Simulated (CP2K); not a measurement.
**A workflow on BBrCl2 (bromodichloroborane)**

Wanted: a series of 8 runs (B3LYP/6-31G*) of BBrCl2. The setting varied is the vacuum round the molecule. 

The calculation is run with CP2K 2026.2.

6 further runs of the same task are left out: 6 set aside as unsound or not needed.

## 1. Starting point

The species is BBrCl2 (4 atoms), meant as a singlet with charge 0. SMILES: `ClB(Cl)Br`. The coordinates come from a PBE0-D4/def2-TZVP relaxation.

Bond lengths: Cl1–B2 1.735 Å, B2–Cl3 1.735 Å, B2–Br4 1.901 Å. Angles: Cl1–B2–Cl3 120.1°, Cl1–B2–Br4 119.9°, Cl3–B2–Br4 119.9°.

## 2. Energy and forces at B3LYP/6-31G(d) (spherical functions) (run 1)

Contents of molecule.xyz:

```xyz
4

Cl     0.582100     0.666000     1.510800
B      0.037200    -0.038100     0.022100
Cl     0.444300    -1.679200    -0.365600
Br    -1.008100     0.991100    -1.187600
```

Contents of mol.inp:

```
&GLOBAL
  PROJECT mol
  RUN_TYPE ENERGY_FORCE
  PRINT_LEVEL MEDIUM
&END

&FORCE_EVAL
  METHOD QS
  &DFT
    BASIS_SET_FILE_NAME ./6_31gs.basis
    POTENTIAL_FILE_NAME POTENTIAL
    &QS
      METHOD GAPW
      EPS_DEFAULT 1.0E-10
    &END
    &MGRID
      CUTOFF 280
      REL_CUTOFF 50
      NGRIDS 4
    &END
    &POISSON
      PERIODIC NONE
      POISSON_SOLVER MULTIPOLE
    &END
    &SCF
      SCF_GUESS ATOMIC
      EPS_SCF 1.0E-06
      MAX_SCF 30
      &OT
        MINIMIZER DIIS
        PRECONDITIONER FULL_ALL
      &END
      &OUTER_SCF
        EPS_SCF 1.0E-06
        MAX_SCF 10
      &END
    &END
    &XC
      &XC_FUNCTIONAL
        &HYB_GGA_XC_B3LYP
        &END
      &END
      &HF
        FRACTION 0.2
        &SCREENING
          EPS_SCHWARZ 1.0E-09
        &END
        &MEMORY
          MAX_MEMORY 1750
        &END
      &END
    &END
    &PRINT
      &MOMENTS
        PERIODIC F
        REFERENCE COM
        MAX_MOMENT 1
      &END
      &MO_CUBES
        NLUMO 1
        NHOMO -1
        WRITE_CUBE F
      &END
      &HIRSHFELD OFF
      &END
    &END
  &END
  &SUBSYS
    &CELL
      ABC 7.6 8.7 8.7
      PERIODIC NONE
    &END
    &TOPOLOGY
      COORD_FILE_NAME molecule.xyz
      COORD_FILE_FORMAT XYZ
      &CENTER_COORDINATES
      &END
    &END
    &KIND Cl
      BASIS_SET 6-31Gs
      POTENTIAL ALL
    &END
    &KIND B
      BASIS_SET 6-31Gs
      POTENTIAL ALL
    &END
    &KIND Br
      BASIS_SET 6-31Gs
      POTENTIAL ALL
    &END
  &END
  &PRINT
    &FORCES ON
    &END
  &END
&END
```

The run is started by

```sh
$ OMP_NUM_THREADS=2 cp2k.psmp -i mol.inp > mol.out 2>&1
```

Log, shortened:

```text
CP2K| version string:                                       CP2K version 2026.2
[...]
 GLOBAL| Method name                                                        CP2K
[...]
 GLOBAL| Run type                                                   ENERGY_FORCE
[...]
 DFT| Spin restricted Kohn-Sham (RKS) calculation                            RKS
 DFT| Multiplicity                                                             1
[...]
 DFT| Charge                                                                   0
[...]
 FUNCTIONAL| HYB_GGA_XC_B3LYP:
[...]
 QS| Method:                                                                GAPW
[...]
 QS| Density cutoff [a.u.]:                                                140.0
[...]
 QS| Relative density cutoff [a.u.]:                                        25.0
[...]
                             - Atoms:                                          4
[...]
                             - Spherical basis functions:                     82
[...]
 Number of electrons:                                                         74
[...]
     1 OT DIIS     0.15E+00    5.9     0.51948985     -3430.5281336457 -3.43E+03
[...]
     9 OT DIIS     0.15E+00    1.0     0.00000032     -3519.2263154077  1.24E-09
  *** SCF run converged in     9 steps ***
[...]
  Overlap energy of the core charge distribution:               0.00000485890783
  Self energy of the core charge distribution:              -1105.06943044822697
  Core Hamiltonian energy:                                  -2612.43107619286138
  Hartree energy:                                             128.72582356964412
  Exchange-correlation energy:                                -15.23797416782562
  Hartree-Fock Exchange energy:                               -29.72453786160035
[...]
                     Mulliken Population Analysis
 #  Atom  Element  Kind  Atomic population                           Net charge
       1     Cl       1         17.028740                             -0.028740
       2     B        2          4.897961                              0.102039
       3     Cl       1         17.027725                             -0.027725
       4     Br       3         35.045574                             -0.045574
 # Total charge                             74.000000                  0.000000
[...]
  Dipole moment [Debye]
    X=  0.1799020E-01 Y= -0.2725510E-01 Z=  0.2025280E-01  Total=      0.0384274
[...]
 HOMO - LUMO gap [eV] :    6.418864
[...]
 ENERGY| Total FORCE_EVAL ( QS ) energy [hartree]          -3519.226315400537715
 FORCES| Atomic forces [hartree/bohr]
 FORCES|   Atom     x               y               z               |f|
 FORCES|      1  2.55517780E-03  3.56537714E-03  7.16237050E-03   8.39883319E-03
 FORCES|      2  2.89427524E-04 -4.57460100E-04  2.41805218E-04   5.92880931E-04
 FORCES|      3  1.84810225E-03 -7.78022807E-03 -1.95066525E-03   8.23119224E-03
 FORCES|      4 -4.71440787E-03  4.66711794E-03 -5.43487571E-03   8.57586762E-03
 FORCES| Sum    -2.17002879E-05 -5.19308651E-06  1.86347611E-05
 FORCES| Total atomic force                                       2.90710330E-05
[...]
```

Run time: 75 s. Hardware: 2 threads of Intel Xeon Platinum 8488C (Sapphire Rapids), shared host; peak memory 0.64 GiB.

## 3. The distorted shape: energy and gradient at B3LYP/6-31G(d) (spherical functions) (run 2)

Contents of molecule.xyz:

```xyz
4

Cl     0.947969     0.305766     1.934211
B      0.403069    -0.398334     0.445511
Cl     0.810169    -2.039434     0.057811
Br    -1.008100     0.991100    -1.187600
```

Contents of qs.inp:

```
&FORCE_EVAL
    METHOD QS
    &DFT
        BASIS_SET_FILE_NAME ./6_31gs.basis
        POTENTIAL_FILE_NAME POTENTIAL
        CHARGE 0
        MULTIPLICITY 1
        &QS
            METHOD GAPW
            EPS_DEFAULT 1.0E-10
        &END QS
        &MGRID
            CUTOFF 280
            REL_CUTOFF 50
            NGRIDS 4
        &END MGRID
        &POISSON
            PERIODIC NONE
            POISSON_SOLVER MULTIPOLE
        &END POISSON
        &SCF
            SCF_GUESS ATOMIC
            EPS_SCF 1.0E-06
            MAX_SCF 30
            &OT ON
                MINIMIZER DIIS
                PRECONDITIONER FULL_ALL
            &END OT
            &OUTER_SCF
                EPS_SCF 1.0E-06
                MAX_SCF 10
            &END OUTER_SCF
        &END SCF
        &XC
            &XC_FUNCTIONAL
                &HYB_GGA_XC_B3LYP
                &END HYB_GGA_XC_B3LYP
            &END XC_FUNCTIONAL
            &HF
                FRACTION 0.2
                &SCREENING
                    EPS_SCHWARZ 1.0E-09
                    SCREEN_ON_INITIAL_P F
                &END SCREENING
                &INTERACTION_POTENTIAL
                    POTENTIAL_TYPE COULOMB
                &END INTERACTION_POTENTIAL
                &MEMORY
                    MAX_MEMORY 1750
                &END MEMORY
            &END HF
        &END XC
        &PRINT
            &MOMENTS
                PERIODIC F
                REFERENCE COM
                MAX_MOMENT 1
            &END MOMENTS
            &MO_CUBES
                NLUMO 1
                NHOMO -1
                WRITE_CUBE F
            &END MO_CUBES
            &HIRSHFELD OFF
            &END HIRSHFELD
        &END PRINT
    &END DFT
    &SUBSYS
        &CELL
            ABC [angstrom] 8 9 9.1
            PERIODIC NONE
        &END CELL
        &TOPOLOGY
            COORD_FILE_NAME molecule.xyz
            COORD_FILE_FORMAT XYZ
            &CENTER_COORDINATES
            &END CENTER_COORDINATES
        &END TOPOLOGY
        &KIND Cl
            BASIS_SET 6-31Gs
            POTENTIAL ALL
        &END KIND
        &KIND B
            BASIS_SET 6-31Gs
            POTENTIAL ALL
        &END KIND
        &KIND Br
            BASIS_SET 6-31Gs
            POTENTIAL ALL
        &END KIND
    &END SUBSYS
    &PRINT
        &FORCES ON
        &END FORCES
    &END PRINT
&END FORCE_EVAL
&GLOBAL
    PROJECT_NAME qs
    RUN_TYPE ENERGY_FORCE
    PRINT_LEVEL MEDIUM
&END GLOBAL
```

The run is started by

```sh
$ OMP_NUM_THREADS=2 cp2k.psmp -i qs.inp > qs.out 2>&1
```

Log, shortened:

```text
CP2K| version string:                                       CP2K version 2026.2
[...]
 GLOBAL| Method name                                                        CP2K
[...]
 GLOBAL| Run type                                                   ENERGY_FORCE
[...]
 DFT| Spin restricted Kohn-Sham (RKS) calculation                            RKS
 DFT| Multiplicity                                                             1
[...]
 DFT| Charge                                                                   0
[...]
 FUNCTIONAL| HYB_GGA_XC_B3LYP:
[...]
 QS| Method:                                                                GAPW
[...]
 QS| Density cutoff [a.u.]:                                                140.0
[...]
 QS| Relative density cutoff [a.u.]:                                        25.0
[...]
                             - Atoms:                                          4
[...]
                             - Spherical basis functions:                     82
[...]
 Number of electrons:                                                         74
[...]
     1 OT DIIS     0.15E+00    8.0     0.54977781     -3416.6390986581 -3.42E+03
[...]
     9 OT DIIS     0.15E+00    0.7     0.00000072     -3519.1679454960 -6.95E-09
  *** SCF run converged in     9 steps ***
[...]
  Overlap energy of the core charge distribution:               0.00000207293092
  Self energy of the core charge distribution:              -1105.06943044822697
  Core Hamiltonian energy:                                  -2612.69906596610281
  Hartree energy:                                             129.01907215303274
  Exchange-correlation energy:                                -15.13629178027519
  Hartree-Fock Exchange energy:                               -29.69275111762207
[...]
 HOMO - LUMO gap [eV] :    4.627868
[...]
 ENERGY| Total FORCE_EVAL ( QS ) energy [hartree]          -3519.167945500159476
 FORCES| Atomic forces [hartree/bohr]
 FORCES|   Atom     x               y               z               |f|
 FORCES|      1 -8.87941939E-03  5.62440019E-03 -1.22358630E-02   1.61305396E-02
 FORCES|      2 -1.57044802E-02  1.54899843E-02 -1.84699481E-02   2.87699373E-02
 FORCES|      3 -8.58007140E-03  1.14873502E-02 -7.68202772E-03   1.62662346E-02
 FORCES|      4  3.34359972E-02 -3.26102954E-02  3.83723506E-02   6.04469566E-02
 FORCES| Sum     2.72026277E-04 -8.56074117E-06 -1.54881903E-05
 FORCES| Total atomic force                                       2.72601295E-04
[...]
```

Wall time 73 s (2 threads of Intel Xeon Platinum 8488C (Sapphire Rapids), shared host); peak memory 0.67 GiB.

Runs 3 to 7 aren't shown in full; the table further down has their settings and results.

## 4. The distorted shape: energy and forces at B3LYP/6-31G(d) (spherical functions) (run 8)

molecule.xyz is that of step 3.

Contents of molecule.inp:

```
&FORCE_EVAL
   METHOD Quickstep
   &DFT
      BASIS_SET_FILE_NAME ./6_31gs.basis
      POTENTIAL_FILE_NAME POTENTIAL
      &QS
         METHOD GAPW
         EPS_DEFAULT 1.0E-10
      &END QS
      &MGRID
         CUTOFF 280
         REL_CUTOFF 50
         NGRIDS 4
      &END MGRID
      &POISSON
         PERIODIC NONE
         POISSON_SOLVER MULTIPOLE
      &END POISSON
      &SCF
         SCF_GUESS ATOMIC
         EPS_SCF 1.0E-06
         MAX_SCF 30
         &OT
            MINIMIZER DIIS
            PRECONDITIONER FULL_ALL
         &END OT
         &OUTER_SCF
            EPS_SCF 1.0E-06
            MAX_SCF 10
         &END OUTER_SCF
      &END SCF
      &XC
         &XC_FUNCTIONAL
            &HYB_GGA_XC_B3LYP
            &END HYB_GGA_XC_B3LYP
         &END XC_FUNCTIONAL
         &HF
            FRACTION 0.2
            &SCREENING
               EPS_SCHWARZ 1.0E-09
            &END SCREENING
            &MEMORY
               MAX_MEMORY 1750
            &END MEMORY
         &END HF
      &END XC
      &PRINT
         &MOMENTS
            PERIODIC F
            REFERENCE COM
            MAX_MOMENT 1
         &END MOMENTS
         &MO_CUBES
            NLUMO 1
            NHOMO -1
            WRITE_CUBE F
         &END MO_CUBES
         &HIRSHFELD OFF
         &END HIRSHFELD
      &END PRINT
   &END DFT
   &SUBSYS
      &CELL
         ABC 14 15 15.1
         PERIODIC NONE
      &END CELL
      &TOPOLOGY
         COORD_FILE_NAME molecule.xyz
         COORD_FILE_FORMAT XYZ
         &CENTER_COORDINATES
         &END CENTER_COORDINATES
      &END TOPOLOGY
      &KIND Cl
         BASIS_SET 6-31Gs
         POTENTIAL ALL
      &END KIND
      &KIND B
         BASIS_SET 6-31Gs
         POTENTIAL ALL
      &END KIND
      &KIND Br
         BASIS_SET 6-31Gs
         POTENTIAL ALL
      &END KIND
   &END SUBSYS
   &PRINT
      &FORCES ON
      &END FORCES
   &END PRINT
&END FORCE_EVAL

&GLOBAL
   PROJECT_NAME molecule
   RUN_TYPE ENERGY_FORCE
   PRINT_LEVEL MEDIUM
&END GLOBAL
```

The run is started by

```sh
$ OMP_NUM_THREADS=2 cp2k.psmp molecule.inp > molecule.out
```

Log, shortened:

```text
CP2K| version string:                                       CP2K version 2026.2
[...]
 GLOBAL| Method name                                                        CP2K
[...]
 GLOBAL| Run type                                                   ENERGY_FORCE
[...]
 DFT| Spin restricted Kohn-Sham (RKS) calculation                            RKS
 DFT| Multiplicity                                                             1
[...]
 DFT| Charge                                                                   0
[...]
 FUNCTIONAL| HYB_GGA_XC_B3LYP:
[...]
 QS| Method:                                                                GAPW
[...]
 QS| Density cutoff [a.u.]:                                                140.0
[...]
 QS| Relative density cutoff [a.u.]:                                        25.0
[...]
                             - Atoms:                                          4
[...]
                             - Spherical basis functions:                     82
[...]
 Number of electrons:                                                         74
[...]
     1 OT DIIS     0.15E+00    8.5     0.54977825     -3416.6389669054 -3.42E+03
[...]
     9 OT DIIS     0.15E+00    3.3     0.00000073     -3519.1675444144  2.61E-09
  *** SCF run converged in     9 steps ***
[...]
  Overlap energy of the core charge distribution:               0.00000207293092
  Self energy of the core charge distribution:              -1105.06943044822697
  Core Hamiltonian energy:                                  -2612.69837953584283
  Hartree energy:                                             129.01820079584144
  Exchange-correlation energy:                                -15.13669758467886
  Hartree-Fock Exchange energy:                               -29.69281768917085
[...]
 HOMO - LUMO gap [eV] :    4.610757
[...]
 ENERGY| Total FORCE_EVAL ( QS ) energy [hartree]          -3519.167544411894141
 FORCES| Atomic forces [hartree/bohr]
 FORCES|   Atom     x               y               z               |f|
 FORCES|      1 -8.65736777E-03  5.61218347E-03 -1.20088059E-02   1.58321837E-02
 FORCES|      2 -1.63536240E-02  1.60886635E-02 -1.89887857E-02   2.97801963E-02
 FORCES|      3 -8.34719712E-03  1.11425373E-02 -7.61171550E-03   1.58672634E-02
 FORCES|      4  3.33833352E-02 -3.28816450E-02  3.85769692E-02   6.06945813E-02
 FORCES| Sum     2.51463094E-05 -3.82608300E-05 -3.23379563E-05
 FORCES| Total atomic force                                       5.60532907E-05
[...]
```

It took 3 min on 2 threads of Intel Xeon Platinum 8488C (Sapphire Rapids), shared host; peak memory 1.8 GiB.

## 5. Overview of the runs

```
run  vacuum round the molecule                cell        partner   energy (Eh)  dipole moment (D)  HOMO energy (eV)  LUMO energy (eV)  wall time
  1                          3     (7.6, 8.7, 8.7)           base  -3519.226315               0.04             -8.23             -1.81       75 s
  2                          3         (8, 9, 9.1)  B2–Br4 2.57 Å  -3519.167946               3.14             -7.54             -2.91       73 s
  3                        3.5     (8.6, 9.7, 9.7)           base  -3519.226359               0.02             -8.26             -1.85       79 s
  4                        3.5       (9, 10, 10.1)  B2–Br4 2.57 Å  -3519.167782               3.09             -7.56             -2.94       83 s
  5                        4.5  (10.6, 11.7, 11.7)           base  -3519.226387               0.00             -8.29             -1.88    1.8 min
  6                        4.5      (11, 12, 12.1)  B2–Br4 2.57 Å  -3519.167631               3.05             -7.58             -2.96      2 min
  7                          6  (13.6, 14.7, 14.7)           base  -3519.226391               0.01             -8.31             -1.90    3.1 min
  8                          6      (14, 15, 15.1)  B2–Br4 2.57 Å  -3519.167544               3.02             -7.59             -2.98      3 min
```

Convergence of the total energy of singlet BBrCl2 with the vacuum round the molecule, against the last point:

```
vacuum round the molecule  from the last (mEh)  wall time
                      3 Å               +0.076       75 s
                    3.5 Å               +0.032       79 s
                    4.5 Å               +0.004    1.8 min
                      6 Å               +0.000    3.1 min
```

Convergence of the HOMO energy of singlet BBrCl2 with the vacuum round the molecule, against the last point:

```
vacuum round the molecule  from the last (eV)  wall time
                      3 Å             +0.0774       75 s
                    3.5 Å             +0.0493       79 s
                    4.5 Å             +0.0192    1.8 min
                      6 Å             +0.0000    3.1 min
```

## 6. What came out

| quantity | value |
| --- | --- |
| distorted shape, run 8: total energy | -3519.16754 Eh |
| distorted shape, run 8: dipole moment | 3.02 D |
| distorted shape, run 8: HOMO energy | -7.59 eV |
| distorted shape, run 8: LUMO energy | -2.98 eV |
| distorted shape, run 8: HOMO–LUMO gap | 4.61 eV |
| distorted shape, run 8: largest force on an atom | 3.121 eV/Å |
| energy change with the B2–Br4 bond stretched from 1.901 to 2.567 Å (run 1, vacuum round the molecule 3) | 1.588 eV |
| energy change with the B2–Br4 bond stretched from 1.901 to 2.567 Å (run 3, vacuum round the molecule 3.5) | 1.594 eV |
| energy change with the B2–Br4 bond stretched from 1.901 to 2.567 Å (run 5, vacuum round the molecule 4.5) | 1.599 eV |
| energy change with the B2–Br4 bond stretched from 1.901 to 2.567 Å (run 7, vacuum round the molecule 6) | 1.601 eV |

What this shows: For the total energy of singlet BBrCl2 to stay within 0.01 mEh of the last point, 4.5 Å is the first point of the series from which all later ones do (1.8 min against 3.1 min). For the HOMO energy of singlet BBrCl2 to stay within 0.05 eV of the last point, 3.5 Å is the first point of the series from which all later ones do (79 s against 3.1 min). All runs together took 15 min, the longest 3.1 min.
